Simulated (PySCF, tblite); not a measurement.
# C3H9GaSi: geometry, infrared bands and NMR shifts

What infrared bands and NMR shifts should C3H9GaSi (`[GaH2][CH2][C@@H]1C[SiH2]1`) show?

Computed with tblite 0.8.0 and PySCF 2.14.0, with density-fitted response routines of our own, on a single molecule in the gas phase. Atoms count from 0, in the outputs and in this text.

### 1 The starting structure

14 atoms, charge 0, multiplicity 1; geometry from: force field or distance geometry start.

Bonds of the start (Å): Ga0–C1 2.03, C1–C2 1.51, C2–C3 1.51, C3–Si4 1.84, Si4–C2 1.87, Ga0–H5 1.65, Ga0–H6 1.62, C1–H7 1.11, C1–H8 1.10, C2–H9 1.10, C3–H10 1.10, C3–H11 1.12, Si4–H12 1.46, Si4–H13 1.48.

### 2 Relaxing the molecule with GFN2-xTB

The job: settings as JSON, then the geometry in Å.

```
{"job": {"kind": "relax", "xc": "GFN2-xTB", "basis": "xTB"}, "charge": 0, "multiplicity": 1}
Ga     2.351900     0.505300    -1.024000
C      0.896900    -0.794600    -0.447900
C      0.004700     0.028900     0.442400
C     -1.172900    -0.737700     0.990900
Si    -1.660800     0.547100    -0.231500
H      1.311200     1.683900    -1.531200
H      2.739400     1.219000     0.377800
H      1.577600    -1.459700     0.124100
H      0.321300    -1.330400    -1.216000
H      0.493200     0.807400     1.054400
H     -1.299000    -1.777700     0.658400
H     -1.357000    -0.566900     2.081200
H     -2.313700     1.720400     0.334300
H     -1.893500     0.154400    -1.635000
```

Started as:

```bash
> OMP_NUM_THREADS=1 python probes_run.py task.json out
```

This one command runs all jobs of the session in turn.

The log of the run:

```text
step      E/eV     max force
  0    -375.24750    2.125
  1    -375.43153    1.761
  2    -375.60361    1.483
  3    -375.92877    1.868
  4    -376.07222    0.999
  5    -376.17141    0.747
  6    -376.22502    0.891
  7    -376.26490    0.729
  8    -376.28258    0.347
  9    -376.29511    0.248
 10    -376.30691    0.312
 11    -376.31914    0.348
 12    -376.33274    0.339
 13    -376.34948    0.430
 14    -376.36932    0.409
 15    -376.38735    0.414
 16    -376.39844    0.283
 17    -376.40528    0.226
 18    -376.41109    0.266
 19    -376.41588    0.242
 20    -376.41939    0.139
 21    -376.42216    0.156
 22    -376.42506    0.191
 23    -376.42871    0.249
 24    -376.43292    0.206
 25    -376.43686    0.159
 26    -376.44010    0.134
 27    -376.44300    0.170
 28    -376.44598    0.179
 29    -376.44916    0.179
 30    -376.45270    0.178
 31    -376.45667    0.175
 32    -376.46079    0.192
 33    -376.46447    0.152
 34    -376.46771    0.143
 35    -376.47115    0.143
 36    -376.47521    0.194
 37    -376.47967    0.231
 38    -376.48424    0.217
 39    -376.48827    0.176
 40    -376.49131    0.182
 41    -376.49349    0.127
 42    -376.49496    0.091
 43    -376.49602    0.099
 44    -376.49706    0.112
 45    -376.49826    0.117
 46    -376.49967    0.110
 47    -376.50120    0.128
 48    -376.50264    0.122
 49    -376.50371    0.113
 50    -376.50438    0.055
 51    -376.50476    0.041
 52    -376.50509    0.070
 53    -376.50550    0.093
 54    -376.50590    0.073
 55    -376.50618    0.026
 56    -376.50633    0.025
 57    -376.50643    0.028
 58    -376.50652    0.026
 59    -376.50661    0.018
 60    -376.50669    0.021
 61    -376.50676    0.020
 62    -376.50685    0.023
 63    -376.50698    0.032
 64    -376.50719    0.051
 65    -376.50751    0.061
 66    -376.50789    0.052
 67    -376.50821    0.035
 68    -376.50844    0.035
 69    -376.50865    0.051
 70    -376.50893    0.058
 71    -376.50937    0.063
 72    -376.50993    0.050
 73    -376.51051    0.062
 74    -376.51111    0.072
 75    -376.51184    0.091
 76    -376.51291    0.105
 77    -376.51447    0.101
 78    -376.51636    0.102
 79    -376.51832    0.088
 80    -376.52004    0.091
 81    -376.52140    0.125
 82    -376.52242    0.162
 83    -376.52472    0.083
 84    -376.52735    0.098
 85    -376.53152    0.129
 86    -376.53318    0.193
 87    -376.53607    0.161
 88    -376.53879    0.123
 89    -376.54130    0.112
 90    -376.54300    0.119
 91    -376.54489    0.111
 92    -376.54611    0.110
 93    -376.54736    0.081
 94    -376.54804    0.060
 95    -376.54859    0.057
 96    -376.54907    0.061
 97    -376.54977    0.037
 98    -376.55000    0.039
 99    -376.55019    0.028
100    -376.55032    0.030
101    -376.55043    0.026
102    -376.55052    0.026
103    -376.55063    0.031
104    -376.55080    0.055
105    -376.55113    0.079
106    -376.55163    0.083
107    -376.55209    0.053
108    -376.55236    0.036
109    -376.55255    0.031
110    -376.55274    0.042
111    -376.55305    0.055
112    -376.55344    0.051
113    -376.55376    0.032
114    -376.55396    0.027
115    -376.55414    0.027
116    -376.55432    0.024
117    -376.55446    0.022
118    -376.55456    0.021
119    -376.55463    0.018
120    -376.55470    0.019
121    -376.55477    0.020
122    -376.55486    0.023
123    -376.55496    0.022
124    -376.55509    0.022
125    -376.55523    0.023
126    -376.55533    0.019
127    -376.55539    0.023
128    -376.55547    0.026
129    -376.55557    0.025
130    -376.55568    0.021
131    -376.55580    0.024
132    -376.55591    0.028
133    -376.55602    0.026
134    -376.55612    0.022
135    -376.55619    0.011
136    -376.55621    0.009
```

The steps of the relaxation: (not every step is listed)

```
step  energy from step 0 (eV)  largest force (eV/Å)
   0                   0.0000                2.1248
   1                  -0.1840                1.7612
   2                  -0.3561                1.4830
   3                  -0.6813                1.8683
   4                  -0.8247                0.9994
   5                  -0.9239                0.7465
   6                  -0.9775                0.8907
   7                  -1.0174                0.7294
   8                  -1.0351                0.3475
  20                  -1.1719                0.1393
  32                  -1.2133                0.1925
  44                  -1.2496                0.1118
  56                  -1.2588                0.0255
  68                  -1.2609                0.0351
  80                  -1.2725                0.0908
  92                  -1.2986                0.1102
 104                  -1.3033                0.0546
 116                  -1.3068                0.0243
 128                  -1.3080                0.0260
 131                  -1.3083                0.0245
 132                  -1.3084                0.0283
 133                  -1.3085                0.0262
 134                  -1.3086                0.0225
 135                  -1.3087                0.0114
 136                  -1.3087                0.0087
```

Distances of close pairs at the start and the end, largest changes first:

```
   bond  before (Å)  after (Å)  change (Å)
 Ga0–H5       1.652      1.590      -0.062
 C3–Si4       1.839      1.887      +0.048
 C3–H11       1.119      1.082      -0.037
  C2–C3       1.508      1.537      +0.029
 Ga0–H6       1.620      1.597      -0.023
 C2–Si4       1.870      1.892      +0.022
Si4–H13       1.476      1.459      -0.017
 C3–H10       1.099      1.082      -0.017
```

The final coordinates are the input of the step that follows.

### 3 Harmonic vibrations with GFN2-xTB

The job: settings as JSON, then the geometry in Å.

```
{"job": {"kind": "ir", "xc": "GFN2-xTB", "basis": "xTB"}, "charge": 0, "multiplicity": 1}
Ga     2.012780     0.835961    -0.949950
C      1.046615    -0.676684     0.011083
C     -0.146228    -0.066681     0.719052
C     -1.429850    -0.904667     0.830359
Si    -1.602832     0.610615    -0.281121
H      1.231641     2.179971    -1.282523
H      3.540239     0.890463    -1.414125
H      1.706078    -1.205851     0.712490
H      0.701130    -1.421672    -0.717265
H      0.131284     0.450273     1.635488
H     -1.375167    -1.895850     0.399348
H     -1.892727    -0.927773     1.808066
H     -2.354154     1.744499     0.228935
H     -1.569486     0.386924    -1.722004
```

The log of the run:

```text
mode    cm-1     km/mol
  1      54.2      0.87
  2      97.2      0.32
  3     111.7      0.87
  4     228.2      2.77
  5     294.1     11.04
  6     358.1     90.75
  7     392.7    106.99
  8     438.0      7.42
  9     465.4     98.40
 10     510.2    154.30
 11     561.3     45.01
 12     619.3    105.34
 13     675.1     10.45
 14     705.3    352.82
 15     716.4    172.20
 16     725.8     79.02
 17     732.7     53.42
 18     894.7     22.78
 19     952.2     62.17
 20     997.3     13.05
 21    1034.3      2.53
 22    1112.2      9.32
 23    1127.9     17.21
 24    1157.3      3.67
 25    1295.3      1.13
 26    1435.8      0.89
 27    1439.7      9.61
 28    1493.6    418.65
 29    1550.9    794.92
 30    2285.6    215.36
 31    2345.9    323.89
 32    2860.6     47.61
 33    2887.3     29.56
 34    2973.9     37.15
 35    3046.9     19.24
 36    3059.3     34.39
```

The strongest bands and the atoms that carry them (share of the mass-weighted mode):

```
cm⁻¹  km/mol               atoms
 393   107.0    H5 38 %, H6 37 %
 510   154.3  H13 47 %, H12 40 %
 705   352.8    H5 45 %, H6 38 %
 716   172.2  H13 42 %, H12 39 %
1494   418.6    H6 68 %, H5 27 %
1551   794.9    H5 70 %, H6 28 %
2286   215.4            H13 95 %
2346   323.9            H12 95 %
```

### 4 Shielding tensors: PBE0/pcSseg-1

Same as in step 3 but for these lines:

```diff
@@ -1,2 +1,2 @@
-{"job": {"kind": "ir", "xc": "GFN2-xTB", "basis": "xTB"}, "charge": 0, "multiplicity": 1}
+{"job": {"kind": "nmr", "xc": "PBE0", "basis": "pcSseg-1"}, "charge": 0, "multiplicity": 1}
 Ga     2.012780     0.835961    -0.949950
```

Method: GIAO PBE0/pcSseg-1 NMR shielding, non-relativistic, gas phase.

The log of the run:

```text
coarse grid: 51616 points
cycle   1  E = -2333.1397276234  dE = -2.454e-01  |g| = 1.020e+00  |ddm| = 3.454e+00
cycle   2  E = -2333.0111033413  dE =  1.286e-01  |g| = 1.277e+00  |ddm| = 1.496e+00
cycle   3  E = -2333.2447119373  dE = -2.336e-01  |g| = 1.472e-01  |ddm| = 1.115e+00
cycle   4  E = -2333.2502750463  dE = -5.563e-03  |g| = 6.850e-02  |ddm| = 2.357e-01
cycle   5  E = -2333.2512424832  dE = -9.674e-04  |g| = 4.998e-03  |ddm| = 6.270e-02
cycle   6  E = -2333.2512481418  dE = -5.659e-06  |g| = 1.598e-03  |ddm| = 9.138e-03
final grid: 107192 points
cycle   7  E = -2333.2512445535  dE =  6.324e-08  |g| = 1.755e-03  |ddm| = 4.432e-03
cycle   8  E = -2333.2512441468  dE =  4.067e-07  |g| = 2.163e-03  |ddm| = 4.376e-03
cycle   9  E = -2333.2512453671  dE = -1.220e-06  |g| = 1.959e-04  |ddm| = 2.271e-03
cycle  10  E = -2333.2512453766  dE = -9.542e-09  |g| = 4.259e-05  |ddm| = 2.396e-04
cycle  11  E = -2333.2512453771  dE = -4.852e-10  |g| = 5.267e-06  |ddm| = 5.084e-05
converged SCF energy = -2333.2512453771

GIAO shielding tensors (ppm)
atom      isotropic    diamagn.    paramagn.     s11        s22        s33       span
  0 Ga    1088.828    2636.925   -1548.097    854.812   1034.648   1377.023    522.211
  1 C      156.671     248.845     -92.174    134.962    157.391    177.659     42.697
  2 C      173.639     254.119     -80.480    142.384    171.056    207.478     65.094
  3 C      175.473     253.853     -78.380    140.819    182.157    203.442     62.623
  4 Si     489.679     881.677    -391.998    375.656    405.514    687.868    312.213
  5 H       24.654      27.971      -3.317     20.637     21.776     31.549     10.912
  6 H       24.497      27.054      -2.556     19.155     20.445     33.891     14.736
  7 H       29.239      29.817      -0.579     24.067     27.899     35.750     11.683
  8 H       31.220      31.136       0.084     26.509     30.779     36.371      9.862
  9 H       30.321      32.705      -2.384     24.150     28.755     38.059     13.909
 10 H       31.195      31.520      -0.325     26.361     28.608     38.616     12.254
 11 H       30.506      30.448       0.059     25.073     26.134     40.312     15.239
 12 H       28.862      30.130      -1.268     23.710     25.887     36.989     13.279
 13 H       29.282      30.555      -1.272     24.763     27.570     35.514     10.751
```

Wall time 26 s (1 thread of Arm Neoverse V2, shared host); peak memory 0.82 GiB.

Shifts follow as δ = σ(reference) − σ, with reference shieldings (ppm) from runs at the same level and on the same kind of geometry: ¹H TMS 31.72, ¹³C TMS 186.9, ²⁹Si TMS 349.2. The references are single molecules in the gas phase. Atoms listed in one row are averaged.

```
 atoms                                                environment  σ (ppm)  δ (ppm)
    C1                                       sp3 CH2 bonded to Ga    156.7     30.3
    C2                                 three-membered-ring carbon    173.6     13.3
    C3                                 three-membered-ring carbon    175.5     11.5
H5, H6                               hydrogen on a Ga bonded to C    24.58     7.14
   H12  hydrogen on a silicon bonded to 2 C, in a 3-membered ring    28.86     2.85
    H7                        hydrogen on an sp3 CH2 bonded to Ga    29.24     2.48
   H13  hydrogen on a silicon bonded to 2 C, in a 3-membered ring    29.28     2.43
    H9                   hydrogen on a three-membered-ring carbon    30.32     1.40
   H11                   hydrogen on a three-membered-ring carbon    30.51     1.21
   H10                   hydrogen on a three-membered-ring carbon    31.19     0.52
    H8                        hydrogen on an sp3 CH2 bonded to Ga    31.22     0.50
   Ga0                                        Ga bonded to C, 2 H     1089        –
   Si4           silicon bonded to 2 C, 2 H, in a 3-membered ring    489.7   -140.5
```

Charges from the same density, by scheme (e):

```
atoms  Mulliken    IAO  Hirshfeld  ESP fit
  Ga0      0.51   0.52       0.42     0.76
   C1     -0.50  -0.52      -0.18    -0.71
   C2     -0.47  -0.33      -0.12     0.27
   C3     -0.39  -0.52      -0.17    -0.59
  Si4      0.49   0.60       0.28     0.10
```

Mayer bond orders: Ga0–C1 0.84, C1–C2 0.99, C2–C3 0.88, C3–Si4 0.95, Si4–C2 0.92.

Ring of atoms C2, C3, Si4: NICS(0) -27.8, NICS(1) -8.0, NICS(1)zz -15.9 ppm (means of both faces).

In rings of three or four atoms NICS is ruled by the nearby σ bonds, so it says little on aromaticity.

The fields below are evaluated on a grid from the run's orbitals.

Frontier orbitals at PBE0/pcSseg-1, with the share of their density that lies nearest to each atom:

```
orbital  energy (eV)                           lies on
   HOMO        -6.55        C2 25 %; Si4 24 %; C3 11 %
   LUMO        -1.50  Ga0 53 %; H5, H6 about 15 % each
```

ELF in a plane through or near 7 of the atoms.

Ten even steps from '0' (0.00) to '9' (1.00):
```
0000000000000000000000000000
0000000000000000000000000000
0000000000000000010000000000
0000000046400000266300000000
0000000699940013899810000000
0000001899960024899820000000
0000001599970241158610000000
0001332356840461715410000000
0018998256220493137610000000
0049999264331488588510000000
0049999532286845824751000000
0019999623753877824883000000
0002796212563533456662000000
0000131001799710132210000000
0000000001899700000000000000
0000000000699500000000000000
0000000000011000000000000000
0000000000000000000000000000
0000000000000000000000000000
0000000000000000000000000000
```
The map spans 13.0 Å across and 9.7 Å up, centred on the molecule. Atoms in the plane (x, y in Å): Ga0 (-2.4, 0.3), C1 (-0.8, -1.0), C3 (1.8, -0.5), Si4 (1.2, 1.2), H5 (-2.1, 1.9), H6 (-3.9, 0.0), H7 (-1.0, -1.9).

On the surface of density 0.002 e/bohr³ the electrostatic potential runs from -0.54 to 2.60 V.

### 5 Results

| quantity | value |
| --- | --- |
| strongest single infrared mode (GFN2-xTB) | 1551 cm⁻¹, 795 km/mol |
| zero-point energy (GFN2-xTB) | 59.5 kcal/mol |
| ¹³C shifts against TMS (PBE0/pcSseg-1) | 30.3, 13.3, 11.5 ppm |
| ¹H shifts against TMS (PBE0/pcSseg-1, means over atoms taken as alike) | 7.14, 2.85, 2.48, 2.43, 1.40, 1.21, 0.52, 0.50 ppm |
| ²⁹Si shifts against TMS (PBE0/pcSseg-1) | -140.5 ppm |
| shieldings of Ga (PBE0/pcSseg-1) | Ga0 1088.8 ppm |
| surface potential, least and greatest | -0.54 V and 2.60 V |

In words: Relaxing lowered the energy by 1.309 eV in 136 steps; the close pair that moved most is Ga0–H5, from 1.652 to 1.590 Å. All 36 modes are real, so the xTB geometry is a minimum. The strongest single mode, at 1551 cm⁻¹, moves mainly H5. GFN2-xTB is a fitted tight-binding method: band positions and strengths are rough. Its intensities can rank the bands wrongly. At PBE0/pcSseg-1: The widest tensor belongs to Ga0: span 522 ppm, with a paramagnetic part of -1548 ppm. At PBE0/pcSseg-1, counted by nearest atom on the grid, the HOMO lies on C2 25 %; Si4 24 %, the LUMO on Ga0 53 %; H5, H6 about 15 % each. Spin-orbit coupling is left out, which matters for shieldings and couplings at and beside the heavy atoms.
